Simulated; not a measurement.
**KHf3O: one candidate of a structure search**

The task: take a trial cell of KHf3O to zero force and stress.

Method: DFT PBE, scalar-relativistic, plane waves, PAW.

3 further runs of the same task are left out: 2 that didn't finish, 1 set aside as unsound or not needed.

**1. The structure to begin with**

Symmetry: Pm-3m, No. 221, cubic system. The conventional cell has a = 4.692 Å, b = 4.692 Å, c = 4.692 Å, α = 90.00°, β = 90.00°, γ = 90.00°. Around K (site symmetry m-3m) lie 6 Hf at 2.35 Å. Hf (site symmetry 4/mmm) is surrounded by 2 K at 2.35 Å and 8 Hf at 3.32 Å and 4 O at 3.32 Å. O (site symmetry m-3m) has 12 Hf at 3.32 Å as nearest neighbours.

Structure file:

```
CELL_PARAMETERS angstrom
4.69156 0.00000 0.00000
0.00000 4.69156 0.00000
0.00000 0.00000 4.69156
ATOMIC_POSITIONS crystal
K 0.50000 0.50000 0.50000
Hf 0.50000 0.00000 0.50000
Hf 0.00000 0.50000 0.50000
Hf 0.50000 0.50000 0.00000
O 0.00000 0.00000 0.00000
```

The cell is invented: species swapped into a database cell of CsCaH3 (Pm-3m, No. 221), with O on the Cs sites, K on the Ca sites and Hf on the H sites. Its size is a rough estimate.

**2. A first look at the guess**

Contents of input.yaml:

```yaml
crystal:
  lattice:
    - [4.6915586, 0.0, 0.0]
    - [0.0, 4.6915586, 0.0]
    - [0.0, 0.0, 4.6915586]
  atoms:
    - { symbol: K, position: [0.5, 0.5, 0.5] }
    - { symbol: Hf, position: [0.5, 0.0, 0.5] }
    - { symbol: Hf, position: [0.0, 0.5, 0.5] }
    - { symbol: Hf, position: [0.5, 0.5, 0.0] }
    - { symbol: O, position: [0.0, 0.0, 0.0] }
basis:
  ecutwfc: 420
kpoints:
  mp_grid: { grid: [4, 4, 4] }
hamiltonian:
  xc: pbe
scf:
  occupations: { method: gaussian, width: 0.1 }
  lower_state_search: "off"
output:
  forces: true
  stress: true
  eigenvalues: true
```

Launch:

```bash
dft run input.yaml --threads 1 --pin off --max-ram 2560MiB --backend cpu --events-out ev --progress --plain --runs-dir out
```

The program printed (excerpt; [...] marks lines left out):

```text
Warning: RAYON_NUM_THREADS=1 ignored (pool sized by the plan → 1); use --threads N
[...]
Pseudopotentials: kind: paw
Pseudopotential: K, paw, valence charge 9, recommended cutoff 420 eV (normal), K.paw
Pseudopotential: Hf, paw, valence charge 26, recommended cutoff 420 eV (normal), Hf.paw
Pseudopotential: O, paw, valence charge 6, recommended cutoff 420 eV (normal), O.paw
Functional definition: PBE
[...]
Crystal: 5 atoms, lattice volume = 103.265 Å³
Basis set: ecut = 420 eV, 2007 PW (Γ), exchange–correlation on 64×64×64 points (8 copies of the dense FFT grid, shifted against one another)
Bands: 56, of which v1, the nominal top of the filled ones, is band 47 counted from 1 (46 counted from 0)
Symmetry: 48 space group operations
[...]
SCF converged after 9 iterations
Free energy (F): -49253.588397 eV
[...]
E sigma→0 (E₀):  -49253.570984 eV
Entropy (-TS):   -0.034827 eV (-6.965 meV/atom)
Fermi energy:    14.867463 eV
[...]
--- Forces (eV/Å), atoms counted from 1 ---
  atom   1  K      0.00000000    -0.00000000     0.00000000
  atom   2  Hf     0.00000000    -0.00000000    -0.00000000
  atom   3  Hf     0.00000000     0.00000000    -0.00000000
  atom   4  Hf     0.00000000     0.00000000    -0.00000000
  atom   5  O     -0.00000000    -0.00000000     0.00000000
[...]
--- Stress (GPa, compression-positive) ---
        6.218172       0.000000       0.000000
        0.000000       6.218172       0.000000
        0.000000       0.000000       6.218172
  P = ⅓ Tr σ = 6.2182 GPa (62.182 kbar)
--- Band table (eV; the first three rows and the last of 10) ---
[...]
```

Run time: 3.6 s. Hardware: 1 thread of Arm Neoverse V2, shared host; peak memory 0.37 GiB.

The probe gives pressure 6.2 GPa, largest force 0.00 eV/Å, gap on this mesh none (metal). A cheap, loose relaxation comes first.

[end of part 1 of 3]
